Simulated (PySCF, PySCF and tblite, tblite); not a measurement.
# C6H10O4: a path driven as rotation about a bond, and NMR exchange

Aim: the barrier and rate of rotation about a bond in C6H10O4 (`COC(=O)/C(C)=C(\O)OC`), and what it does to NMR lines.

Programs: PySCF 2.14.0 with density-fitted response routines of our own, and tblite 0.8.0. All values are computed, except where a source is named. Atoms count from 0 throughout.

## 1. The molecule as given

20 atoms, charge 0, multiplicity 1; geometry from: force field or distance geometry start.

Bonds of the start (Å): C0–H10 1.08, C0–H11 1.10, C0–H12 1.08, C0–O1 1.43, C2–C4 1.50, C2–O3 1.24, C4–C5 1.49, C4–C6 1.35, C5–H13 1.10, C5–H14 1.09, C5–H15 1.10, C6–O7 1.37, C6–O8 1.39, C9–H17 1.09, C9–H18 1.09, C9–H19 1.09, O1–C2 1.34, O7–H16 0.98, O8–C9 1.43.

## 2. GFN2-xTB relaxation, start minimum

Job settings and geometry (Å):

```
{"job": {"xc": "GFN2-xTB", "basis": "xTB", "kind": "relax"}, "charge": 0, "multiplicity": 1}
C      3.359800     0.979400    -0.806900
O      2.273400     0.584900     0.037000
C      1.113900     0.368800    -0.594700
O      0.920800     0.509500    -1.811300
C      0.034800    -0.043800     0.355000
C      0.397600    -0.161300     1.797100
C     -1.202900    -0.289000    -0.130500
O     -1.534100    -0.177900    -1.460300
O     -2.185200    -0.681200     0.769300
C     -3.461800    -0.917300     0.168300
H      4.239000     1.119400    -0.188900
H      3.113000     1.930100    -1.292900
H      3.557200     0.207300    -1.538100
H      0.759500     0.801300     2.182600
H      1.192100    -0.895700     1.936800
H     -0.439300    -0.468500     2.442500
H     -0.745400     0.099500    -1.966300
H     -4.156800    -1.217500     0.952800
H     -3.400100    -1.732700    -0.554300
H     -3.840500    -0.004700    -0.300200
```

Launch:

```bash
OMP_NUM_THREADS=1 python ens_run.py task.json out
```

This one command runs the whole study; its stages follow in the order run.

The program printed:

```text
step      E/eV     max force
  0    -931.05429    2.054
  1    -931.19087    0.956
  2    -931.22316    0.583
  3    -931.24279    0.376
  4    -931.26025    0.313
  5    -931.27115    0.289
  6    -931.28074    0.249
  7    -931.28342    0.131
  8    -931.28481    0.109
  9    -931.28605    0.086
 10    -931.28726    0.097
 11    -931.28832    0.075
 12    -931.28919    0.055
 13    -931.28984    0.056
 14    -931.29027    0.053
 15    -931.29058    0.045
 16    -931.29089    0.045
 17    -931.29125    0.055
 18    -931.29164    0.050
 19    -931.29202    0.047
 20    -931.29246    0.051
 21    -931.29303    0.059
 22    -931.29367    0.061
 23    -931.29423    0.058
 24    -931.29463    0.046
 25    -931.29495    0.052
 26    -931.29524    0.044
 27    -931.29544    0.025
 28    -931.29553    0.018
 29    -931.29559    0.017
 30    -931.29564    0.016
 31    -931.29569    0.015
 32    -931.29573    0.012
 33    -931.29575    0.012
 34    -931.29578    0.013
 35    -931.29581    0.016
 36    -931.29584    0.016
 37    -931.29586    0.012
 38    -931.29589    0.012
 39    -931.29591    0.011
 40    -931.29593    0.010
 41    -931.29595    0.008
 42    -931.29596    0.008
 43    -931.29597    0.006
 44    -931.29597    0.005
 45    -931.29598    0.005
 46    -931.29598    0.004
 47    -931.29599    0.005
 48    -931.29599    0.005
 49    -931.29600    0.005
 50    -931.29600    0.005
 51    -931.29600    0.004
 52    -931.29600    0.004
 53    -931.29601    0.003
```

Gain 0.242 eV; displacement 0.07 Å root mean square.

## 3. Relaxed scan, rotation

Job settings and geometry (Å):

```
{"job": {"xc": "GFN2-xTB", "basis": "xTB", "coordinate": [["t", [4, 6, 8, 9], 0.5], ["t", [7, 6, 8, 9], 0.5]], "kind": "drive"}, "charge": 0, "multiplicity": 1}
C      3.317863     0.980933    -0.854717
O      2.279345     0.584774     0.024582
C      1.085584     0.360122    -0.540686
O      0.909741     0.493161    -1.756498
C      0.064484    -0.039330     0.389005
C      0.391964    -0.169003     1.848202
C     -1.186656    -0.289142    -0.106860
O     -1.496914    -0.180714    -1.390536
O     -2.171369    -0.664189     0.714137
C     -3.439365    -0.905437     0.127328
H      4.200958     1.118674    -0.236068
H      3.055614     1.912338    -1.361502
H      3.494644     0.211292    -1.609399
H      0.747520     0.781132     2.242876
H      1.180150    -0.905133     1.995936
H     -0.492739    -0.476219     2.395907
H     -0.654402     0.105912    -1.862934
H     -4.091573    -1.195914     0.947576
H     -3.379517    -1.707788    -0.610924
H     -3.820480    -0.004791    -0.358460
```

The program printed:

```text
point  coordinate     E/eV
  0    -75.500     -931.26934
  1    -60.700     -931.21531
  2    -45.700     -931.13695
  3    -30.700     -931.05262
  4    -15.500     -930.98326
  5     -0.300     -930.93454
  6     14.900     -930.91763
  7     29.800     -930.90221
  8     45.100     -930.91361
  9     59.900     -930.91684
 10     74.800     -930.90375
 11     89.900     -930.90254
```

The highest point is number 7, 8.5 kcal/mol above the first.

## 4. Nudged elastic band, leg 1

The job, as its differences from that of step 3:

```diff
@@ -1,2 +1,2 @@
-{"job": {"xc": "GFN2-xTB", "basis": "xTB", "coordinate": [["t", [4, 6, 8, 9], 0.5], ["t", [7, 6, 8, 9], 0.5]], "kind": "drive"}, "charge": 0, "multiplicity": 1}
+{"job": {"xc": "GFN2-xTB", "basis": "xTB", "kind": "neb"}, "charge": 0, "multiplicity": 1}
 C      3.317863     0.980933    -0.854717
```

The program printed:

```text
image   E - E0 / eV
  0       0.0000
  1       0.0572
  2       0.1857
  3       0.3144
  4       0.3745
  5       0.3997
  6       0.3770
```

The highest point is number 5, 9.2 kcal/mol above the first.

## 5. Saddle search, leg 1

Job settings and geometry (Å):

```
{"job": {"xc": "GFN2-xTB", "basis": "xTB", "kind": "saddle"}, "charge": 0, "multiplicity": 1}
C      3.299068     0.651109    -0.689461
O      2.106856     0.307925    -0.003483
C      0.960053     0.588541    -0.637690
O      0.951219     1.129215    -1.743147
C     -0.221829     0.194671     0.098710
C     -0.038697    -0.316297     1.502140
C     -1.436602     0.366153    -0.507787
O     -1.579420     0.955682    -1.685133
O     -2.633166     0.032220     0.009783
C     -2.844317    -1.260032     0.557928
H      4.109272     0.507106     0.020981
H      3.260838     1.688191    -1.028462
H      3.434919     0.002727    -1.557970
H      0.804159     0.199924     1.954870
H      0.186020    -1.383509     1.523869
H     -0.924658    -0.121696     2.100612
H     -0.670546     1.226295    -2.003931
H     -3.409482    -1.138283     1.482432
H     -1.914713    -1.787417     0.757380
H     -3.438974    -1.842526    -0.151642
```

The program printed:

```text
step      E/eV     max force
  0    -930.89633   0.0205
  1    -930.90165   0.1402
  2    -930.89948   0.0287
  3    -930.90152   0.0622
  4    -930.90051   0.0262
  5    -930.90174   0.0157
  6    -930.90321   0.0163
  7    -930.90403   0.0334
  8    -930.90450   0.0438
  9    -930.90477   0.0279
 10    -930.90483   0.0073
 11    -930.90483   0.0017
lowest wavenumbers (cm-1): -97.6 68.7 79.5 111.2 140.6 163.6
```

Point group C1; 1 imaginary mode, 98i cm⁻¹, carried by H17, H19, O8, C9. Steps downhill from it reached both ends.

## 6. Shieldings, start: PBE0/pcSseg-1

Job settings and geometry (Å):

```
{"job": {"kind": "nmr", "xc": "PBE0", "basis": "pcSseg-1", "pop": false}, "charge": 0, "multiplicity": 1}
C      3.317863     0.980933    -0.854717
O      2.279345     0.584774     0.024582
C      1.085584     0.360122    -0.540686
O      0.909741     0.493161    -1.756498
C      0.064484    -0.039330     0.389005
C      0.391964    -0.169003     1.848202
C     -1.186656    -0.289142    -0.106860
O     -1.496914    -0.180714    -1.390536
O     -2.171369    -0.664189     0.714137
C     -3.439365    -0.905437     0.127328
H      4.200958     1.118674    -0.236068
H      3.055614     1.912338    -1.361502
H      3.494644     0.211292    -1.609399
H      0.747520     0.781132     2.242876
H      1.180150    -0.905133     1.995936
H     -0.492739    -0.476219     2.395907
H     -0.654402     0.105912    -1.862934
H     -4.091573    -1.195914     0.947576
H     -3.379517    -1.707788    -0.610924
H     -3.820480    -0.004791    -0.358460
```

The program printed:

```text
coarse grid: 17064 points
cycle   1  E = -534.6123864343  dE =  1.766e+00  |g| = 1.068e+00  |ddm| = 4.061e+00
cycle   2  E = -534.3129357287  dE =  2.995e-01  |g| = 1.674e+00  |ddm| = 1.888e+00
cycle   3  E = -534.8018952903  dE = -4.890e-01  |g| = 2.674e-01  |ddm| = 1.361e+00
cycle   4  E = -534.8149631643  dE = -1.307e-02  |g| = 9.281e-02  |ddm| = 2.712e-01
cycle   5  E = -534.8163574230  dE = -1.394e-03  |g| = 2.469e-02  |ddm| = 6.634e-02
cycle   6  E = -534.8164768469  dE = -1.194e-04  |g| = 6.966e-03  |ddm| = 2.725e-02
cycle   7  E = -534.8164866653  dE = -9.818e-06  |g| = 1.818e-03  |ddm| = 6.543e-03
final grid: 165800 points
cycle   8  E = -534.9146709239  dE = -3.138e-05  |g| = 1.707e-02  |ddm| = 3.594e-02
cycle   9  E = -534.9146000062  dE =  7.092e-05  |g| = 2.611e-02  |ddm| = 2.832e-02
cycle  10  E = -534.9147219537  dE = -1.219e-04  |g| = 2.502e-03  |ddm| = 1.872e-02
cycle  11  E = -534.9147232105  dE = -1.257e-06  |g| = 4.475e-04  |ddm| = 1.984e-03
cycle  12  E = -534.9147232379  dE = -2.739e-08  |g| = 2.162e-04  |ddm| = 4.285e-04
cycle  13  E = -534.9147232469  dE = -8.985e-09  |g| = 3.606e-05  |ddm| = 1.879e-04
cycle  14  E = -534.9147232471  dE = -2.376e-10  |g| = 1.606e-05  |ddm| = 4.826e-05
converged SCF energy = -534.9147232471

GIAO shielding tensors (ppm)
atom      isotropic    diamagn.    paramagn.     s11        s22        s33       span
  0 C      133.293     241.539    -108.245    103.797    117.814    178.268     74.471
  1 O      163.029     400.438    -237.409     12.900    230.724    245.462    232.562
  2 C        4.422     253.157    -248.735    -76.470     13.481     76.254    152.724
  3 O       10.239     407.934    -397.695   -162.251   -110.340    303.308    465.560
  4 C      107.523     264.335    -156.812     56.032    118.012    148.525     92.494
  5 C      176.778     244.466     -67.687    168.336    176.966    185.032     16.696
  6 C        8.127     254.726    -246.599    -74.830     18.663     80.548    155.378
  7 O      172.177     398.827    -226.650     63.525    177.643    275.363    211.838
  8 O      205.423     399.205    -193.782     97.533    253.174    265.563    168.030
  9 C      132.058     241.715    -109.657    103.657    112.902    179.615     75.959
 10 H       27.900      27.053       0.847     23.930     26.290     33.481      9.552
 11 H       27.672      28.008      -0.336     23.752     25.505     33.760     10.008
 12 H       27.676      28.009      -0.334     23.755     25.504     33.768     10.013
 13 H       30.100      30.108      -0.008     25.586     28.036     36.678     11.092
 14 H       30.101      30.108      -0.008     25.591     28.029     36.682     11.091
 15 H       29.701      30.980      -1.279     23.499     30.591     35.012     11.513
 16 H       17.471      33.727     -16.256      3.445     15.000     33.970     30.525
 17 H       27.796      26.898       0.897     23.731     26.024     33.632      9.902
 18 H       27.612      27.962      -0.349     23.656     25.511     33.671     10.015
 19 H       27.615      27.955      -0.340     23.661     25.506     33.678     10.017
```

It took 31 s on 1 thread of Arm Neoverse V2, shared host; peak memory 0.91 GiB.

Key values: HOMO -6.23 eV, LUMO -0.30 eV; dipole 0.87 D.

(Part 1 of 2 ends here.)
